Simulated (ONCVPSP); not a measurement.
# Cf, ONCV: a sweep of the debl of the f channel

One potential is built and tested. Then the debl of the f channel is changed, to learn what it costs or gains.

The numbers are computed with ONCVPSP 4.0.1 (PBEsol, scalar-relativistic, spin-unpolarised reference atom).

5 further runs of the same task are left out: 5 set aside as unsound or not needed.

## Step 1: The design

The settings as typed:

```json
{
 "element": "californium (Cf, Z = 98)",
 "type": "optimised norm-conserving Vanderbilt (ONCV)",
 "frozen core": "[Xe] 4f14",
 "valence charge": "30",
 "reference configuration": "5d10 5f10 6s2 6p6 7s2",
 "partial waves": "6s+7s: rc 2.10 bohr, ncon 4, nbas 7, qcut 5.3 1/bohr, 2 projectors; 6p: rc 2.45 bohr, ncon 4, nbas 7, qcut 4.9 1/bohr, 3 projectors, debl 3.5 Ha; 5d: rc 1.35 bohr, ncon 5, nbas 10, qcut 11.3 1/bohr, 2 projectors, debl 3.9 Ha; 5f: rc 1.05 bohr, ncon 4, nbas 8, qcut 11.3 1/bohr, 2 projectors, debl 3.5 Ha",
 "local potential": "polynomial inside 1.00 bohr (lpopt 2, dvloc0 6 Ha)",
 "core correction": "Teter function, fcfact 2, rcfact 1.7"
}
```

An earlier all-electron run gives the scale for the radii.

All-electron outer shells of the reference configuration (PBEsol, scalar-relativistic, ld1.x):

```csv
shell,level (eV),outermost node (bohr),outermost maximum (bohr)
5d,-126.39,0.39,0.71
6s,-56.38,0.69,1.18
6p,-24.19,0.79,1.44
5f,-4.09,0.38,0.87
7s,-4.00,1.56,3.29
7p,-0.84,2.05,5.03
6d,-0.78,0.95,2.40
```

## Step 2: Generation of the first potential

Input file Cf.dat:

```
# ATOM AND REFERENCE CONFIGURATION
# atsym  z   nc   nv     iexc    psfile
  Cf 98.00   12    5  -116133      upf
#
#   n    l    f
    1    0    2.00
    2    0    2.00
    2    1    6.00
    3    0    2.00
    3    1    6.00
    3    2   10.00
    4    0    2.00
    4    1    6.00
    4    2   10.00
    4    3   14.00
    5    0    2.00
    5    1    6.00
    5    2   10.00
    5    3   10.00
    6    0    2.00
    6    1    6.00
    7    0    2.00
#
# PSEUDOPOTENTIAL AND OPTIMIZATION
# lmax
    3
#
#   l,   rc,      ep,       ncon, nbas, qcut
    0    2.10    0.00    4    7    5.30
    1    2.45    0.00    4    7    4.90
    2    1.35    0.00    5   10   11.30
    3    1.05    0.00    4    8   11.30
#
# LOCAL POTENTIAL
# lloc, lpopt,  rc(5),   dvloc0
    4    2    1.00    6.00
#
# VANDERBILT-KLEINMAN-BYLANDER PROJECTORs
# l, nproj, debl
    0    2    3.70
    1    3    3.50
    2    2    3.90
    3    2    3.50
#
# MODEL CORE CHARGE
# icmod, fcfact, rcfact
    3    2.00    1.70
#
# LOG DERIVATIVE ANALYSIS
# epsh1, epsh2, depsh
   -6.00    5.00    0.04
#
# OUTPUT GRID
# rlmax, drl
    6.00    0.01
#
# TEST CONFIGURATIONS
# ncnf
    4
# nvcnf
#   n    l    f
    5
    5    2   10.00
    5    3   10.00
    6    0    2.00
    6    1    6.00
    7    0    1.00
#
    5
    5    2   10.00
    5    3   10.00
    6    0    2.00
    6    1    6.00
    7    0    0.00
#
    5
    5    2   10.00
    5    3    9.00
    6    0    2.00
    6    1    6.00
    7    0    0.00
#
    6
    5    2   10.00
    5    3    9.00
    6    0    2.00
    6    1    6.00
    7    0    2.00
    6    2    1.00
#
```

The run is started by

```sh
$ oncvpsp.x < Cf.dat > Cf.out
```

The output, Cf.out (without the consistency checks and plot data):

```text
ONCVPSP  (Optimized Norm-Conservinng Vanderbilt PSeudopotential)
scalar-relativistic version 4.0.1

#   n    l    f        energy (Ha)
    1    0    2.00    -4.9903139E+03
    2    0    2.00    -9.5633777E+02
    2    1    6.00    -7.7405403E+02
    3    0    2.00    -2.4622446E+02
    3    1    6.00    -1.9642877E+02
    3    2   10.00    -1.5772018E+02
    4    0    2.00    -6.4960405E+01
    4    1    6.00    -4.8758601E+01
    4    2   10.00    -3.4025813E+01
    4    3   14.00    -1.8932526E+01
    5    0    2.00    -1.4791643E+01
    5    1    6.00    -9.6325708E+00
    5    2   10.00    -4.6446731E+00
    5    3   10.00    -1.5033682E-01
    6    0    2.00    -2.0718964E+00
    6    1    6.00    -8.8910402E-01
    7    0    2.00    -1.4709584E-01

Reference configufation results
  iterations    33
  all-electron total energy (Ha)   -3.29380111D+04

Begin loop to  construct optimized pseudo wave functions
and semi-local pseudopoentials for all angular momenta

Calculating optimized projector #   1

 for l=   0

    Fraction of norm inside rc  0.957866
    Optimizing pswf for qcut=   5.30 a_B^-1,  ecut=  14.03 Ha
    Residual kinetic energy error=  3.79D-05 Ha

    Energy error per electron        Cutoff
         Ha          eV             Ha
         0.01000     0.27211        8.18
         0.00100     0.02721       10.91
         0.00010     0.00272       13.36
         0.00001     0.00027       25.72

Calculating optimized projector #   2

 for l=   0

    Fraction of norm inside rc  0.059641
    Optimizing pswf for qcut=   5.30 a_B^-1,  ecut=  14.03 Ha
    Residual kinetic energy error=  3.84D-05 Ha

    Energy error per electron        Cutoff
         Ha          eV             Ha
         0.01000     0.27211        5.68
         0.00100     0.02721       10.26
         0.00010     0.00272       13.06
         0.00001     0.00027       21.48

   Wellstate for l =  1  n =  9
     eigenvalue =   2.6109
     asymptotic potential =   3.1109
     half-point radius =  4.5701

   Wellstate for l =  1  n = 10
     eigenvalue =   6.1109
     asymptotic potential =   6.6109
     half-point radius =  3.9036

Calculating optimized projector #   1

 for l=   1

    Fraction of norm inside rc  0.907415
    Optimizing pswf for qcut=   4.90 a_B^-1,  ecut=  12.02 Ha
    Residual kinetic energy error=  5.96D-06 Ha

    Energy error per electron        Cutoff
         Ha          eV             Ha
         0.01000     0.27211        4.58
         0.00100     0.02721        5.84
         0.00010     0.00272        7.55
         0.00001     0.00027       11.52

Calculating optimized projector #   2

 for l=   1

    Fraction of norm inside rc  0.156800
    Optimizing pswf for qcut=   4.90 a_B^-1,  ecut=  12.02 Ha
    Residual kinetic energy error=  3.42D-04 Ha

    Energy error per electron        Cutoff
         Ha          eV             Ha
         0.01000     0.27211        5.52
         0.00100     0.02721        9.44
         0.00010     0.00272       24.58
         0.00001     0.00027       33.90

Calculating optimized projector #   3

 for l=   1

    Fraction of norm inside rc  0.124231
    Optimizing pswf for qcut=   4.90 a_B^-1,  ecut=  12.02 Ha
    Residual kinetic energy error=  1.76D-02 Ha

    Energy error per electron        Cutoff
         Ha          eV             Ha
         0.01000     0.27211       12.67
         0.00100     0.02721       21.41
         0.00010     0.00272       39.83
         0.00001     0.00027       44.50

WARNING wellstate: negative energy specified for n= 6 l=  2
WARNING scattering state with energy  0.25000000
WARNING will be used for the first projector

   Wellstate for l =  2  n =  6
     eigenvalue =   0.2500
     asymptotic potential =   0.7500
     half-point radius =  2.6802

Calculating optimized projector #   1

 for l=   2

    Fraction of norm inside rc  0.971075
    Optimizing pswf for qcut=  11.30 a_B^-1,  ecut=  63.89 Ha
    Residual kinetic energy error=  1.19D-05 Ha

    Energy error per electron        Cutoff
         Ha          eV             Ha
         0.01000     0.27211       44.54
         0.00100     0.02721       52.25
         0.00010     0.00272       58.40
         0.00001     0.00027       65.45

Calculating optimized projector #   2

 for l=   2

    Fraction of norm inside rc  0.098742
    Optimizing pswf for qcut=  11.30 a_B^-1,  ecut=  63.89 Ha
    Residual kinetic energy error=  6.62D-06 Ha

    Energy error per electron        Cutoff
         Ha          eV             Ha
         0.01000     0.27211       39.07
         0.00100     0.02721       48.84
         0.00010     0.00272       56.43
         0.00001     0.00027       63.05

   Wellstate for l =  3  n =  7
     eigenvalue =   3.3497
     asymptotic potential =   3.8497
     half-point radius =  2.9969

Calculating optimized projector #   1

 for l=   3

    Fraction of norm inside rc  0.484426
    Optimizing pswf for qcut=  11.32 a_B^-1,  ecut=  64.03 Ha
    Residual kinetic energy error=  3.07D-03 Ha

    Energy error per electron        Cutoff
         Ha          eV             Ha
         0.01000     0.27211       57.47
         0.00100     0.02721       99.37
         0.00010     0.00272      233.31
         0.00001     0.00027      291.12

Calculating optimized projector #   2

 for l=   3

    Fraction of norm inside rc  0.059575
    Optimizing pswf for qcut=  11.32 a_B^-1,  ecut=  64.03 Ha
    Residual kinetic energy error=  1.81D-03 Ha

    Energy error per electron        Cutoff
         Ha          eV             Ha
         0.01000     0.27211       54.25
         0.00100     0.02721       67.13
         0.00010     0.00272      111.96
         0.00001     0.00027      228.22

Construct Vanderbilt / Kleinmman-Bylander projectors

B matrix Hermiticity error, ll=   0
   1   2    2.0959E-04

  Orthonormal projector coefficients  9.2772E+00  2.0286E+00

B matrix Hermiticity error, ll=   1
   1   2    3.6604E-04
   1   3   -7.1037E-04
   2   3    2.7296E-04

  Orthonormal projector coefficients  9.7017E+00  3.1270E+00  5.1761E-01

B matrix Hermiticity error, ll=   2
   1   2    1.4558E-03

  Orthonormal projector coefficients -9.2394E+00 -2.3120E+00

B matrix Hermiticity error, ll=   3
   1   2   -7.5354E-04

  Orthonormal projector coefficients -1.5753E+01 -6.2197E+00

Model core correction analysis
  based on d2Exc/dn_idn_j

d2excae - all-electron derivatives

   -2.468635D-02   -1.506563D-02   -8.297755D-03   -4.009282D-03
   -5.575760D-04
   -1.506567D-02   -1.474177D-02   -1.439543D-02   -1.081954D-02
   -2.014190D-03
   -8.297695D-03   -1.439529D-02   -2.080089D-02   -1.638599D-02
   -1.160728D-03
   -4.009266D-03   -1.081936D-02   -1.638594D-02   -1.882497D-02
   -3.354098D-03
   -5.575775D-04   -2.013707D-03   -1.160598D-03   -3.353366D-03
   -2.658958D-02

d2excps - pseudofunction derivatives with no core correction

   -3.655320D-02   -2.019496D-02   -1.519641D-02   -6.903999D-03
   -1.044063D-03
   -2.019514D-02   -1.749721D-02   -1.647186D-02   -1.262433D-02
   -2.123626D-03
   -1.519658D-02   -1.647180D-02   -1.849082D-02   -1.540618D-02
   -1.079567D-03
   -6.904044D-03   -1.262420D-02   -1.540611D-02   -1.763612D-02
   -3.367334D-03
   -1.044076D-03   -2.123142D-03   -1.079409D-03   -3.366603D-03
   -2.658390D-02

rms 2nd derivative error    3.673147E-03

rmatch, rhocmatch    0.6231   63.0404

Teter function model core charge with specified parameters

d2excps - pseudofunction derivatives with core correction

   -2.632761D-02   -1.572622D-02   -1.181131D-02   -5.783535D-03
   -7.780551D-04
   -1.572626D-02   -1.506877D-02   -1.480777D-02   -1.192985D-02
   -1.999051D-03
   -1.181132D-02   -1.480769D-02   -1.702308D-02   -1.486407D-02
   -9.692694D-04
   -5.783536D-03   -1.192971D-02   -1.486399D-02   -1.741067D-02
   -3.326865D-03
   -7.780581D-04   -1.998565D-03   -9.691322D-04   -3.326134D-03
   -2.657556D-02

rms 2nd derivative error    1.530271E-03

Pseudoatom total energy -382.744708

Diagnostic tests using Vanderbilt-Kleinman-Bylander pseudopotentials
  1 or more projectors used as specified by nproj input data

   l    rcore       rmatch      e in        delta e   norm test  slope test

   0   2.1114376   2.1755454  -2.0718964   0.0000012   1.0001835   1.0001744
   0   2.1114376   2.1755454  -0.1470958   0.0000017   1.0000304   1.0000256

   1   2.4520412   2.5264905  -0.8891040  -0.0000003   1.0000936   1.0000954
   1   2.4520412   2.5264905   2.6108960   0.0000193   1.0002204   1.0002204
   1   2.4520412   2.5264905   6.1108960   0.0001599   1.0003722   1.0003722

   2   1.3562123   1.3973898  -4.6446731  -0.0000507   1.0005006   1.0004983
   2   1.3562123   1.3973898   0.2500000   0.0000554   1.0003946   1.0003946

   3   1.0549029   1.0869320  -0.1503368   0.0000843   1.0002549   1.0001554
   3   1.0549029   1.0869320   3.3496632  -0.0000701   1.0008634   1.0008634

 Testing for bound ghosts
   n   l    E NL Schr. Eq   E Basis Diag.   E Cutoff

   1   0       -2.071895       -2.071760     42.80
   2   0       -0.147094       -0.115430     42.80

   2   1       -0.889104       -0.889037     50.59

   3   2       -4.644724       -4.644716    303.06

   4   3       -0.150252       -0.129726    348.64

 Testing for highly-localized positive-energy ghosts
       l    <radius>/rc     E Basis Diag.   E Cutoff

       0        0.964096        2.848770     42.80  WARNING - GHOST(+)

       1        0.557125        9.350058     50.59  WARNING - GHOST(+)

Test configuration 0

   n   l     f        eae           eps        diff
   1   0  2.0000-4990.31391204
   2   0  2.0000 -956.33777242
   2   1  6.0000 -774.05402906
   3   0  2.0000 -246.22445832
   3   1  6.0000 -196.42877487
   3   2 10.0000 -157.72018326
   4   0  2.0000  -64.96040463
   4   1  6.0000  -48.75860106
   4   2 10.0000  -34.02581310
   4   3 14.0000  -18.93252619
   5   0  2.0000  -14.79164320
   5   1  6.0000   -9.63257085
   5   2 10.0000   -4.64467314   -4.64472385   -5.07D-05
   5   3 10.0000   -0.15033682   -0.15025249    8.43D-05
   6   0  2.0000   -2.07189639   -2.07189517    1.22D-06
   6   1  6.0000   -0.88910402   -0.88910428   -2.65D-07
   7   0  2.0000   -0.14709584   -0.14709416    1.68D-06

    Total energies and differences
      AE_ref= -3.29380111D+04  AE_tst= -3.29380111D+04  dif=  0.00D+00
      PS_ref= -3.82744708D+02  PS_tst= -3.82744708D+02  dif= -7.22D-12
      PSP excitation error=  7.22D-12

Test configuration 1

   n   l     f        eae           eps        diff
   1   0  2.0000-4990.55794299
   2   0  2.0000 -956.58085588
   2   1  6.0000 -774.29712975
   3   0  2.0000 -246.46670416
   3   1  6.0000 -196.67101558
   3   2 10.0000 -157.96244831
   4   0  2.0000  -65.20278365
   4   1  6.0000  -49.00100196
   4   2 10.0000  -34.26820697
   4   3 14.0000  -19.17482973
   5   0  2.0000  -15.03413590
   5   1  6.0000   -9.87527267
   5   2 10.0000   -4.88777592   -4.88835553   -5.80D-04
   5   3 10.0000   -0.39412557   -0.39421081   -8.52D-05
   6   0  2.0000   -2.31756154   -2.31736754    1.94D-04
   6   1  6.0000   -1.13438477   -1.13415729    2.27D-04
   7   0  1.0000   -0.34345723   -0.34344568    1.15D-05

    Total energies and differences
      AE_ref= -3.29380111D+04  AE_tst= -3.29377680D+04  dif=  2.43D-01
      PS_ref= -3.82744708D+02  PS_tst= -3.82501382D+02  dif=  2.43D-01
      PSP excitation error= -1.83D-04

Test configuration 2

   n   l     f        eae           eps        diff
   1   0  2.0000-4990.83965396
   2   0  2.0000 -956.86105625
   2   1  6.0000 -774.57734998
   3   0  2.0000 -246.74560870
   3   1  6.0000 -196.94991037
   3   2 10.0000 -158.24138098
   4   0  2.0000  -65.48187801
   4   1  6.0000  -49.28012435
   4   2 10.0000  -34.54731541
   4   3 14.0000  -19.45380052
   5   0  2.0000  -15.31333573
   5   1  6.0000  -10.15475671
   5   2 10.0000   -5.16779765   -5.16929285   -1.50D-03
   5   3 10.0000   -0.67445163   -0.67481429   -3.63D-04
   6   0  2.0000   -2.60068103   -2.60024640    4.35D-04
   6   1  6.0000   -1.41528223   -1.41471146    5.71D-04

    Total energies and differences
      AE_ref= -3.29380111D+04  AE_tst= -3.29373181D+04  dif=  6.93D-01
      PS_ref= -3.82744708D+02  PS_tst= -3.82051180D+02  dif=  6.94D-01
      PSP excitation error= -4.96D-04

Test configuration 3

   n   l     f        eae           eps        diff
   1   0  2.0000-4991.41110265
   2   0  2.0000 -957.44134570
   2   1  6.0000 -775.15722098
   3   0  2.0000 -247.33504686
   3   1  6.0000 -197.53935663
   3   2 10.0000 -158.83055368
   4   0  2.0000  -66.06965313
   4   1  6.0000  -49.86750709
   4   2 10.0000  -35.13468413
   4   3 14.0000  -20.04218894
   5   0  2.0000  -15.89790116
   5   1  6.0000  -10.73573795
   5   2 10.0000   -5.74137127   -5.73839819    2.97D-03
   5   3  9.0000   -1.20850870   -1.20561609    2.89D-03
   6   0  2.0000   -3.11971606   -3.12221212   -2.50D-03
   6   1  6.0000   -1.89221329   -1.89371096   -1.50D-03

    Total energies and differences
      AE_ref= -3.29380111D+04  AE_tst= -3.29363803D+04  dif=  1.63D+00
      PS_ref= -3.82744708D+02  PS_tst= -3.81116120D+02  dif=  1.63D+00
      PSP excitation error=  2.25D-03

Test configuration 4

   n   l     f        eae           eps        diff
   1   0  2.0000-4990.50171376
   2   0  2.0000 -956.53380062
   2   1  6.0000 -774.24963581
   3   0  2.0000 -246.43106741
   3   1  6.0000 -196.63542859
   3   2 10.0000 -157.92635208
   4   0  2.0000  -65.16566888
   4   1  6.0000  -48.96350110
   4   2 10.0000  -34.23069457
   4   3 14.0000  -19.13854762
   5   0  2.0000  -14.99429371
   5   1  6.0000   -9.83167374
   5   2 10.0000   -4.83628947   -4.83207567    4.21D-03
   5   3  9.0000   -0.30580380   -0.30290904    2.89D-03
   6   0  2.0000   -2.21196107   -2.21544372   -3.48D-03
   6   1  6.0000   -0.99730315   -0.99954470   -2.24D-03
   7   0  2.0000   -0.17350900   -0.17368976   -1.81D-04
   6   2  1.0000   -0.06734365   -0.06711802    2.26D-04

    Total energies and differences
      AE_ref= -3.29380111D+04  AE_tst= -3.29378292D+04  dif=  1.82D-01
      PS_ref= -3.82744708D+02  PS_tst= -3.82565928D+02  dif=  1.79D-01
      PSP excitation error=  3.14D-03
```

Wall time 7.9 s (1 thread, shared host).

The projector energies used in the d channel were -4.645, 0.250 Ha; the program set a typed value aside.

Partial waves on a coarse radial grid (AE all-electron, PS pseudo):

```csv
r (bohr),5d AE,5d PS
0.123,0.2432,0.0309
0.245,-0.7572,0.2120
0.368,-0.1407,0.5670
0.490,0.7632,0.9668
0.613,1.2499,1.2478
0.735,1.3280,1.3134
0.858,1.1856,1.1908
0.980,0.9674,0.9742
1.103,0.7469,0.7484
1.225,0.5588,0.5586
1.348,0.4079,0.4077
1.470,0.2941,0.2939
1.593,0.2091,0.2090
1.715,0.1479,0.1479
1.838,0.1038,0.1037
1.960,0.0727,0.0727
2.083,0.0506,0.0506
2.205,0.0352,0.0352
2.328,0.0244,0.0244
2.450,0.0169,0.0169
2.573,0.0117,0.0117
2.695,0.0081,0.0081
2.818,0.0056,0.0056
2.940,0.0039,0.0039
3.063,0.0027,0.0027
3.185,0.0018,0.0018
```

Densities times 4π (e/bohr³); a dash where the program caps the true core:

```csv
r (bohr),pseudo valence,true core,model core
0.123,2.535,–,120.8
0.368,30.75,–,85.7
0.613,62.64,67.57,42.11
0.858,37.46,11.21,13.49
1.103,15.59,1.362,2.454
1.348,7.283,0.1434,0.1681
1.593,3.739,0.01439,1.655e-05
1.838,1.959,0.001423,0.002134
2.083,1.029,0.0001406,2.193e-05
2.328,0.5541,1.395e-05,0.0001202
2.573,0.3168,1.39e-06,8.238e-06
2.818,0.1956,1e-07,1.168e-05
3.063,0.1301,0,2.648e-06
```

## Step 3: Transferability, from the output's test configurations

The tests as a table, with energies relative to 5d10 5f10 6s2 6p6 7s2.

```tsv
valence configuration	charge	ΔE all-electron (eV)	error AE − PS (meV)
5d10 5f10 6s2 6p6 7s1	+1	6.616	-5.0
5d10 5f10 6s2 6p6 7s0	+2	18.858	-13
5d10 5f9 6s2 6p6 7s0	+3	44.377	+61
5d10 5f9 6s2 6p6 6d1 7s2	0	4.950	+85
```

## Step 4: Does it scatter like the atom?

Taken from the files of the generation run. The phase is arctan(r·R′/R) of the radial function R, unwrapped, with energies in Ha. A pole is an energy at which the radial function vanishes at the test radius. The pseudo phase is shifted by a multiple of π to meet the all-electron one at the reference energy. Levels narrower than the energy grid can be missing from the poles. The last column is the largest difference on the grid between −0.5 and +0.5 Ha.

| channel | radius (bohr) | reference (Ha) | poles AE | poles PS | window around the reference with phases within 0.05 rad (Ha) | largest difference near zero (rad) |
| --- | --- | --- | --- | --- | --- | --- |
| s | 2.14 | -0.15 | -1.82, 4.26 | -1.82, 2.66, 4.45 | below 2.5 | 0.001 |
| p | 2.48 | -0.89 | -0.61, 3.75 | -0.61, 3.75 | the whole range | 0.001 |
| d | 1.37 | -4.64 | -4.22 | -4.22 | the whole range | 0.000 |
| f | 1.07 | -0.15 | 4.03 | 4.03 | the whole range | 0.000 |

Phases (rad) along the scan:

```csv
E (Ha),s AE,s PS,d AE,d PS
-5.96,1.392,1.392,1.020,1.020
-5.40,1.377,1.377,0.487,0.487
-4.84,1.358,1.358,-1.138,-1.138
-4.28,1.330,1.330,-1.551,-1.551
-3.72,1.287,1.287,-1.681,-1.681
-3.16,1.199,1.199,-1.756,-1.756
-2.60,0.820,0.820,-1.814,-1.814
-2.04,-1.395,-1.395,-1.871,-1.871
-1.48,-1.698,-1.698,-1.935,-1.935
-0.92,-1.829,-1.829,-2.015,-2.015
-0.36,-1.988,-1.988,-2.126,-2.126
0.20,-2.333,-2.333,-2.292,-2.292
0.76,-3.320,-3.325,-2.562,-2.562
1.32,-4.154,-4.162,-2.992,-2.991
1.88,-4.428,-4.439,-3.509,-3.508
2.44,-4.548,-4.582,-3.909,-3.909
3.00,-4.618,-7.716,-4.156,-4.156
3.56,-4.666,-7.791,-4.308,-4.307
4.12,-4.704,-7.833,-4.407,-4.407
4.68,-4.738,-7.868,-4.477,-4.476
```

## Step 5: Plane-wave cutoff and ghosts

From the same output: the cutoffs (Ha) at which the residual kinetic energy of the hardest occupied pseudo-wave falls to 1 and 0.1 mHa per electron are 99 Ha and 233 Ha.

The program's own ghost test: no bound ghost flagged; GHOST(+) flagged for s at 77.5 eV, p at 254.4 eV.

Cutoff (Ha) at which the first wave of each channel reaches a given error (Ha per electron):

```csv
error,s,p,d,f
1.0e-02,8.2,4.6,44.5,57.5
3.2e-03,9.7,5.2,48.6,64.2
1.0e-03,10.9,5.8,52.3,99.4
3.2e-04,12.0,6.6,55.6,207.4
1.0e-04,13.4,7.5,58.4,233.3
3.2e-05,14.9,9.7,61.5,249.5
1.0e-05,25.7,11.5,65.5,291.1
```

(Part 1 of 3 ends here.)
